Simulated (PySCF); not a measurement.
# C2H2BCl2Se−: magnetic properties

Aim: compute the magnetic properties of C2H2BCl2Se− (`ClB(Cl)/C=C\[Se-]`).

Programs: PySCF 2.14.0, with routines of our own; each step states its level. All values are computed. Atoms count from 0.

### 1 The system as given

8 atoms, charge -1, multiplicity 1; geometry from: GFN2-xTB.

### 2 Magnetic properties: GIAO B3LYP/aug-pcSseg-1

Job settings and geometry (Å):

```
{"job": {"kind": "mag", "xc": "B3LYP", "basis": "aug-pcSseg-1", "isotopologues": 2}, "charge": -1, "multiplicity": 1}
Cl    -2.590265     1.166523     0.113156
B     -1.255448    -0.007793     0.081653
Cl    -1.742957    -1.662367     0.198674
C      0.137684     0.527651    -0.037942
C      1.329140    -0.144162    -0.085341
Se     1.660242    -1.933145    -0.021847
H      0.235241     1.610442    -0.096896
H      2.235421     0.452263    -0.176023
```

Level: GIAO B3LYP/aug-pcSseg-1 magnetisability, rotational g tensor and spin-rotation constants, non-relativistic, gas phase.

Started as:

```
> OMP_NUM_THREADS=1 python excited_run.py task.json out
```

One launch serves the whole session: the jobs run in the order shown.

Standard output:

```text
coarse grid: 40448 points
cycle   1  E = -3424.0718862505  dE = -3.450e-01  |g| = 7.779e-01  |ddm| = 5.879e+00
cycle   2  E = -3424.0572184197  dE =  1.467e-02  |g| = 5.789e-01  |ddm| = 4.262e+00
cycle   3  E = -3424.1327719817  dE = -7.555e-02  |g| = 2.357e-01  |ddm| = 3.497e+00
cycle   4  E = -3424.1469517176  dE = -1.418e-02  |g| = 5.904e-02  |ddm| = 5.351e-01
cycle   5  E = -3424.1474994604  dE = -5.477e-04  |g| = 3.071e-02  |ddm| = 1.248e-01
cycle   6  E = -3424.1477334291  dE = -2.340e-04  |g| = 3.245e-03  |ddm| = 6.239e-02
cycle   7  E = -3424.1477353147  dE = -1.886e-06  |g| = 1.228e-03  |ddm| = 1.066e-02
final grid: 80936 points
cycle   8  E = -3424.1477160656  dE =  1.473e-06  |g| = 2.418e-03  |ddm| = 1.537e-02
cycle   9  E = -3424.1477088206  dE =  7.245e-06  |g| = 5.286e-03  |ddm| = 1.533e-02
cycle  10  E = -3424.1477180620  dE = -9.241e-06  |g| = 3.312e-04  |ddm| = 1.063e-02
cycle  11  E = -3424.1477180868  dE = -2.482e-08  |g| = 5.225e-05  |ddm| = 7.031e-04
cycle  12  E = -3424.1477180875  dE = -7.467e-10  |g| = 9.650e-06  |ddm| = 9.384e-05
converged SCF energy = -3424.1477180875

Magnetisability tensor (1e-30 J/T^2)
    -1281.12       43.15      -23.88
       43.15    -1347.34      -15.57
      -23.88      -15.57    -1600.28
isotropic -1409.58   principal values   -1602.66  -1368.57  -1257.51
isotropic susceptibility -84.887 1e-6 cm^3/mol

Inertial axes            a          b          c
rot. const./GHz      3.5147     0.6604     0.5559
chi total           -80.416    -77.731    -96.515
chi diamagnetic    -443.502  -1642.193  -1965.187
chi paramagnetic    363.086   1564.463   1868.673
quadrupole/D A      -26.892     12.850     14.042
g nuclear            0.5322     0.4646     0.4753
g electronic        -0.5995    -0.4854    -0.4880
g total             -0.0674    -0.0208    -0.0127

Spin-rotation constants (kHz, H = +C I.J)
atom  isotope        aa         bb         cc
  0   35Cl        0.591      0.200      0.120
  1    11B        1.216      0.214      0.116
  2   35Cl        1.118      0.154      0.096
  6     1H       -0.195      0.067     -0.055
  7     1H       -0.036      0.065     -0.034
  3    13C*       1.161      0.317      0.093
  4    13C*       2.100      0.431      0.089
  5   77Se*      12.496      1.729      0.762
* in the singly substituted isotopologue

Isotopologues: g along a, b, c
2H    at 6,7               -0.0627    -0.0207    -0.0126
37Cl  at 0                 -0.0671    -0.0203    -0.0125
```

Wall time 36 s (1 thread of Intel Xeon Platinum 8375C at 2.90GHz, shared host); peak memory 0.86 GiB.

From this job:

| quantity | value |
| --- | --- |
| magnetisability | -1410·10⁻³⁰ J/T² |
| molar susceptibility | -84.9·10⁻⁶ cm³/mol |
| rotational g (a, b, c) | -0.0674, -0.0208, -0.0127 |

The fields below are evaluated on a grid from the run's orbitals.

Frontier orbitals at B3LYP/aug-pcSseg-1, with the share of their density that lies nearest to each atom:

| orbital | energy (eV) | lies on |
| --- | --- | --- |
| HOMO | -0.89 | Se5 85 % |
| LUMO | 2.31 | B1 31 %; C4 24 %; Se5 19 % |

ELF in a plane through or near 8 of the atoms.

Values, 10 rows by 14 columns:
```
0.00 0.00 0.00 0.00 0.00 0.00 0.00 0.00 0.00 0.00 0.00 0.00 0.00 0.00
0.00 0.00 0.00 0.00 0.00 0.00 0.00 0.00 0.00 0.00 0.00 0.00 0.00 0.00
0.00 0.00 0.00 0.00 0.01 0.00 0.47 0.92 0.06 0.03 0.29 0.15 0.01 0.00
0.00 0.00 0.00 0.68 0.97 0.24 0.81 1.00 0.24 0.41 0.90 0.79 0.21 0.01
0.00 0.00 0.00 0.55 1.00 0.78 0.63 0.36 0.45 0.69 0.81 0.54 0.54 0.06
0.00 0.04 0.34 0.25 0.51 0.42 0.59 0.67 0.42 0.24 0.71 0.85 0.53 0.05
0.00 0.23 0.83 0.89 0.44 0.21 0.21 0.09 0.85 0.80 0.15 0.03 0.03 0.00
0.00 0.09 0.63 0.80 0.24 0.61 0.45 0.52 0.23 0.29 0.85 0.32 0.00 0.00
0.00 0.00 0.07 0.18 0.50 0.73 0.14 0.16 0.74 0.70 0.44 0.10 0.00 0.00
0.00 0.00 0.00 0.00 0.01 0.03 0.00 0.00 0.03 0.03 0.00 0.00 0.00 0.00
```
The map spans 10.7 Å across and 9.1 Å up, centred on the molecule. Atoms in the plane (x, y in Å): Cl0 (2.8, 0.7), B1 (1.2, -0.2), Cl2 (1.4, -2.0), C3 (0.0, 0.5), C4 (-1.3, 0.1), Se5 (-2.0, -1.6), H6 (0.1, 1.6), H7 (-2.1, 0.9).

On the surface of density 0.002 e/bohr³ the electrostatic potential runs from -5.11 V near Se5 to -2.84 V near H7.

### 3 Magnetic properties: common gauge origin B97-D/pcseg-1

Settings changed since step 2:

```diff
@@ -1,2 +1,2 @@
-{"job": {"kind": "mag", "xc": "B3LYP", "basis": "aug-pcSseg-1", "isotopologues": 2}, "charge": -1, "multiplicity": 1}
+{"job": {"kind": "mag", "xc": "B97-D", "basis": "pcseg-1", "gauge": [0, 0, 0]}, "charge": -1, "multiplicity": 1}
 Cl    -2.590265     1.166523     0.113156
```

Level: common gauge origin B97-D/pcseg-1 magnetisability, rotational g tensor and spin-rotation constants, non-relativistic, gas phase.

Standard output:

```text
coarse grid: 40448 points
cycle   1  E = -3425.1432583326  dE = -3.287e-01  |g| = 5.019e-01  |ddm| = 3.401e+00
cycle   2  E = -3425.0043121789  dE =  1.389e-01  |g| = 7.747e-01  |ddm| = 2.375e+00
cycle   3  E = -3425.1967162742  dE = -1.924e-01  |g| = 2.806e-01  |ddm| = 1.817e+00
cycle   4  E = -3425.2279091629  dE = -3.119e-02  |g| = 1.002e-01  |ddm| = 6.276e-01
cycle   5  E = -3425.2306921228  dE = -2.783e-03  |g| = 3.876e-02  |ddm| = 2.046e-01
cycle   6  E = -3425.2310503601  dE = -3.582e-04  |g| = 2.161e-02  |ddm| = 8.151e-02
cycle   7  E = -3425.2311886487  dE = -1.383e-04  |g| = 4.752e-03  |ddm| = 2.792e-02
cycle   8  E = -3425.2311954261  dE = -6.777e-06  |g| = 7.772e-04  |ddm| = 6.352e-03
final grid: 80936 points
cycle   9  E = -3425.2312214253  dE =  1.662e-07  |g| = 1.141e-03  |ddm| = 2.897e-03
cycle  10  E = -3425.2312208293  dE =  5.960e-07  |g| = 1.837e-03  |ddm| = 3.781e-03
cycle  11  E = -3425.2312217951  dE = -9.658e-07  |g| = 2.581e-04  |ddm| = 2.228e-03
cycle  12  E = -3425.2312218151  dE = -1.998e-08  |g| = 6.491e-05  |ddm| = 4.323e-04
cycle  13  E = -3425.2312218166  dE = -1.468e-09  |g| = 1.840e-05  |ddm| = 1.258e-04
cycle  14  E = -3425.2312218167  dE = -1.219e-10  |g| = 4.525e-06  |ddm| = 3.109e-05
converged SCF energy = -3425.2312218167

Magnetisability tensor (1e-30 J/T^2)
    -8503.80    -6804.81     -607.76
    -6804.81   -15903.16      141.17
     -607.76      141.17   -22331.99
isotropic -15579.65   principal values  -22366.54 -19934.20  -4438.21
isotropic susceptibility -938.228 1e-6 cm^3/mol

Inertial axes            a          b          c
rot. const./GHz      3.5147     0.6604     0.5559
chi total          -267.290  -1200.451  -1346.945
chi diamagnetic    -440.059  -1635.738  -1959.464
chi paramagnetic    172.769    435.287    612.520
quadrupole/D A      -23.896     10.731     13.166
g nuclear            0.5322     0.4646     0.4753
g electronic        -0.2853    -0.1351    -0.1600
g total              0.2469     0.3296     0.3153

Spin-rotation constants (kHz, H = +C I.J)
atom  isotope        aa         bb         cc
  0   35Cl        0.536      0.145      0.094
  1    11B        0.456     -0.065     -0.216
  2   35Cl        0.997      0.093      0.059
  6     1H        0.448     -0.329     -0.321
  7     1H        0.607     -0.189     -0.181
  3    13C*       0.930      0.105     -0.091
  4    13C*       1.787      0.168     -0.112
  5   77Se*      13.470      1.995      0.615
* in the singly substituted isotopologue
```

Run time: 12 s. Hardware: 1 thread of Intel Xeon Platinum 8375C at 2.90GHz, shared host; peak memory 0.44 GiB.

The run ended normally, but its values are not to be used for the molecule: a common gauge origin replaces GIAOs, so the magnetic properties depend on where the origin lies.

### 4 Magnetic properties: GIAO HF/pcseg-1

Settings changed since step 3:

```diff
@@ -1,2 +1,2 @@
-{"job": {"kind": "mag", "xc": "B97-D", "basis": "pcseg-1", "gauge": [0, 0, 0]}, "charge": -1, "multiplicity": 1}
+{"job": {"kind": "mag", "xc": "HF", "basis": "pcseg-1", "scf": {"guess": "atom"}}, "charge": -1, "multiplicity": 1}
 Cl    -2.590265     1.166523     0.113156
```

With the program's defaults for keys left out, this is: GIAO HF/pcseg-1 magnetisability, rotational g tensor and spin-rotation constants, non-relativistic, gas phase.

Standard output:

```text
final grid: 80936 points
cycle   1  E = -3420.0387766461  dE =  1.896e+00  |g| = 5.196e-01  |ddm| = 3.244e+00
cycle   2  E = -3420.1205279787  dE = -8.175e-02  |g| = 2.041e-01  |ddm| = 9.574e-01
cycle   3  E = -3420.1323806816  dE = -1.185e-02  |g| = 5.730e-02  |ddm| = 2.615e-01
cycle   4  E = -3420.1338529739  dE = -1.472e-03  |g| = 2.219e-02  |ddm| = 1.393e-01
cycle   5  E = -3420.1340317720  dE = -1.788e-04  |g| = 5.209e-03  |ddm| = 3.516e-02
cycle   6  E = -3420.1340588671  dE = -2.710e-05  |g| = 2.682e-03  |ddm| = 1.598e-02
cycle   7  E = -3420.1340648507  dE = -5.984e-06  |g| = 8.016e-04  |ddm| = 7.663e-03
cycle   8  E = -3420.1340656909  dE = -8.402e-07  |g| = 2.740e-04  |ddm| = 3.197e-03
cycle   9  E = -3420.1340657550  dE = -6.410e-08  |g| = 1.093e-04  |ddm| = 9.031e-04
cycle  10  E = -3420.1340657640  dE = -9.060e-09  |g| = 3.496e-05  |ddm| = 3.474e-04
cycle  11  E = -3420.1340657658  dE = -1.826e-09  |g| = 1.547e-05  |ddm| = 1.738e-04
cycle  12  E = -3420.1340657662  dE = -3.292e-10  |g| = 6.047e-06  |ddm| = 7.122e-05
converged SCF energy = -3420.1340657662

Magnetisability tensor (1e-30 J/T^2)
    -1371.00       60.79      -22.61
       60.79    -1463.98      -13.98
      -22.61      -13.98    -1659.50
isotropic -1498.16   principal values   -1661.72  -1493.98  -1338.78
isotropic susceptibility -90.221 1e-6 cm^3/mol

Inertial axes            a          b          c
rot. const./GHz      3.5147     0.6604     0.5559
chi total           -87.170    -83.423   -100.071
chi diamagnetic    -442.496  -1640.216  -1962.871
chi paramagnetic    355.326   1556.794   1862.800
quadrupole/D A      -25.601     12.493     13.108
g nuclear            0.5322     0.4646     0.4753
g electronic        -0.5867    -0.4830    -0.4865
g total             -0.0545    -0.0184    -0.0112

Spin-rotation constants (kHz, H = +C I.J)
atom  isotope        aa         bb         cc
  0   35Cl        0.409      0.155      0.088
  1    11B        1.125      0.193      0.097
  2   35Cl        0.903      0.120      0.068
  6     1H       -0.233      0.059     -0.059
  7     1H       -0.069      0.069     -0.040
  3    13C*       0.937      0.293      0.069
  4    13C*       2.122      0.457      0.063
  5   77Se*       9.224      1.261      0.583
* in the singly substituted isotopologue
```

It took 7.5 s on 1 thread of Intel Xeon Platinum 8375C at 2.90GHz, shared host; peak memory 0.67 GiB.

From this job:

| quantity | value |
| --- | --- |
| magnetisability | -1498·10⁻³⁰ J/T² |
| molar susceptibility | -90.2·10⁻⁶ cm³/mol |
| rotational g (a, b, c) | -0.0545, -0.0184, -0.0112 |

### 5 Magnetic properties: GIAO revPBE/pcSseg-0

Settings changed since step 4:

```diff
@@ -1,2 +1,2 @@
-{"job": {"kind": "mag", "xc": "HF", "basis": "pcseg-1", "scf": {"guess": "atom"}}, "charge": -1, "multiplicity": 1}
+{"job": {"kind": "mag", "xc": "revPBE", "basis": "pcSseg-0", "scf": {"guess": "1e", "max_cycle": 58}}, "charge": -1, "multiplicity": 1}
 Cl    -2.590265     1.166523     0.113156
```

Level: GIAO revPBE/pcSseg-0 magnetisability, rotational g tensor and spin-rotation constants, non-relativistic, gas phase.

Standard output:

```text
final grid: 80936 points
cycle   1  E = -2999.1813011702  dE =  2.829e+02  |g| = 1.518e+01  |ddm| = 2.143e+02
cycle   2  E = -3192.2452918165  dE = -1.931e+02  |g| = 4.840e+00  |ddm| = 2.166e+02
cycle   3  E = -2975.0398016174  dE =  2.172e+02  |g| = 1.242e+01  |ddm| = 1.856e+02
cycle   4  E = -3050.0597092643  dE = -7.502e+01  |g| = 1.499e+01  |ddm| = 6.803e+01
cycle   5  E = -3050.5588329324  dE = -4.991e-01  |g| = 1.464e+01  |ddm| = 3.266e+00
cycle   6  E = -3050.6106392335  dE = -5.181e-02  |g| = 1.461e+01  |ddm| = 1.861e-01
cycle   7  E = -3051.2966554523  dE = -6.860e-01  |g| = 1.423e+01  |ddm| = 2.307e+00
cycle   8  E = -3052.5715844807  dE = -1.275e+00  |g| = 1.343e+01  |ddm| = 5.567e+00
cycle   9  E = -3052.4724652916  dE =  9.912e-02  |g| = 1.343e+01  |ddm| = 9.465e-01
cycle  10  E = -3115.3712305953  dE = -6.290e+01  |g| = 1.623e+01  |ddm| = 5.744e+01
cycle  11  E = -3043.3086447305  dE =  7.206e+01  |g| = 6.882e+00  |ddm| = 1.899e+02
cycle  12  E = -3354.0879206115  dE = -3.108e+02  |g| = 5.481e+00  |ddm| = 1.869e+02
cycle  13  E = -3398.8570392683  dE = -4.477e+01  |g| = 7.053e+00  |ddm| = 6.385e+01
cycle  14  E = -3304.7058951281  dE =  9.415e+01  |g| = 2.280e+01  |ddm| = 4.839e+01
cycle  15  E = -3294.6506842258  dE =  1.006e+01  |g| = 1.991e+01  |ddm| = 3.927e+00
cycle  16  E = -3295.2462430301  dE = -5.956e-01  |g| = 1.976e+01  |ddm| = 1.911e+00
cycle  17  E = -3295.7469789302  dE = -5.007e-01  |g| = 1.979e+01  |ddm| = 4.631e+00
cycle  18  E = -3296.6726827189  dE = -9.257e-01  |g| = 1.992e+01  |ddm| = 3.783e+00
cycle  19  E = -3297.6065912242  dE = -9.339e-01  |g| = 2.002e+01  |ddm| = 2.013e+00
cycle  20  E = -3323.3957337252  dE = -2.579e+01  |g| = 7.358e+00  |ddm| = 1.095e+02
cycle  21  E = -3365.2850425434  dE = -4.189e+01  |g| = 6.145e+00  |ddm| = 1.287e+02
cycle  22  E = -3410.9869909865  dE = -4.570e+01  |g| = 5.044e+00  |ddm| = 8.370e+01
cycle  23  E = -3419.3242457814  dE = -8.337e+00  |g| = 1.330e+00  |ddm| = 7.721e+00
cycle  24  E = -3418.9927129254  dE =  3.315e-01  |g| = 1.794e+00  |ddm| = 5.004e+00
cycle  25  E = -3419.9670336902  dE = -9.743e-01  |g| = 3.789e-01  |ddm| = 3.606e+00
cycle  26  E = -3419.9230776299  dE =  4.396e-02  |g| = 5.278e-01  |ddm| = 1.381e+00
cycle  27  E = -3420.0118099738  dE = -8.873e-02  |g| = 1.106e-01  |ddm| = 7.833e-01
cycle  28  E = -3420.0148094705  dE = -2.999e-03  |g| = 4.085e-02  |ddm| = 1.916e-01
cycle  29  E = -3420.0154895048  dE = -6.800e-04  |g| = 1.088e-02  |ddm| = 9.947e-02
cycle  30  E = -3420.0155247057  dE = -3.520e-05  |g| = 2.545e-03  |ddm| = 2.665e-02
cycle  31  E = -3420.0155270181  dE = -2.312e-06  |g| = 3.623e-04  |ddm| = 5.583e-03
cycle  32  E = -3420.0155270517  dE = -3.363e-08  |g| = 8.815e-05  |ddm| = 7.376e-04
cycle  33  E = -3420.0155270544  dE = -2.698e-09  |g| = 2.627e-05  |ddm| = 2.346e-04
cycle  34  E = -3420.0155270547  dE = -2.879e-10  |g| = 1.157e-05  |ddm| = 7.753e-05
converged SCF energy = -3420.0155270547

Magnetisability tensor (1e-30 J/T^2)
    -1314.39      -17.93      -20.47
      -17.93    -1230.58      -18.29
      -20.47      -18.29    -1627.72
isotropic -1390.90   principal values   -1630.00  -1316.27  -1226.42
isotropic susceptibility -83.762 1e-6 cm^3/mol

Inertial axes            a          b          c
rot. const./GHz      3.5147     0.6604     0.5559
chi total           -76.901    -76.223    -98.161
chi diamagnetic    -439.075  -1633.869  -1958.428
chi paramagnetic    362.173   1557.646   1860.268
quadrupole/D A      -23.366      9.758     13.608
g nuclear            0.5322     0.4646     0.4753
g electronic        -0.5980    -0.4833    -0.4859
g total             -0.0659    -0.0186    -0.0106

Spin-rotation constants (kHz, H = +C I.J)
atom  isotope        aa         bb         cc
  0   35Cl        0.633      0.176      0.087
  1    11B        1.159      0.214      0.114
  2   35Cl        0.959      0.126      0.058
  6     1H       -0.190      0.055     -0.064
  7     1H       -0.057      0.056     -0.046
  3    13C*       1.118      0.296      0.086
  4    13C*       1.996      0.402      0.078
  5   77Se*      15.144      2.262      0.623
* in the singly substituted isotopologue
```

It took 19 s on 1 thread of Intel Xeon Platinum 8375C at 2.90GHz, shared host; peak memory 0.56 GiB.

Despite a poor start guess, the SCF converged in 34 cycles.

From this job:

| quantity | value |
| --- | --- |
| magnetisability | -1391·10⁻³⁰ J/T² |
| molar susceptibility | -83.8·10⁻⁶ cm³/mol |
| rotational g (a, b, c) | -0.0659, -0.0186, -0.0106 |

### 6 Magnetic properties side by side

| level | ξ (10⁻³⁰ J/T²) | g(a) | g(b) | gap (eV) | functions | time |
| --- | --- | --- | --- | --- | --- | --- |
| GIAO B3LYP/aug-pcSseg-1 | -1410 | -0.0674 | -0.0208 | 3.20 | 212 | 36 s |
| GIAO HF/pcseg-1 | -1498 | -0.0545 | -0.0184 | 9.08 | 115 | 7.5 s |
| GIAO revPBE/pcSseg-0 | -1391 | -0.0659 | -0.0186 | 1.72 | 82 | 19 s |

### 7 Results

```
                                                quantity                               value
       magnetisability (step 2, GIAO B3LYP/aug-pcSseg-1)                    -1410·10⁻³⁰ J/T²
  molar susceptibility (step 2, GIAO B3LYP/aug-pcSseg-1)                  -84.9·10⁻⁶ cm³/mol
rotational g (a, b, c) (step 2, GIAO B3LYP/aug-pcSseg-1)           -0.0674, -0.0208, -0.0127
                         magnetisability over the levels           -1498 to -1391·10⁻³⁰ J/T²
                                                    runs  0 failed, 1 ended on unsound input
```

**Reading.** Steps that list no spin-orbit terms leave them out, which matters at and beside the heavy atoms. For an ion, the motion of the centre of mass in the field is left out. The magnetisability spreads by 7.5 % over 3 levels, from GIAO HF/pcseg-1 (7.5 s) to GIAO revPBE/pcSseg-0 (19 s); the runs took 7.5 s to 36 s. Vibrational averaging and real surroundings are missing from these values.
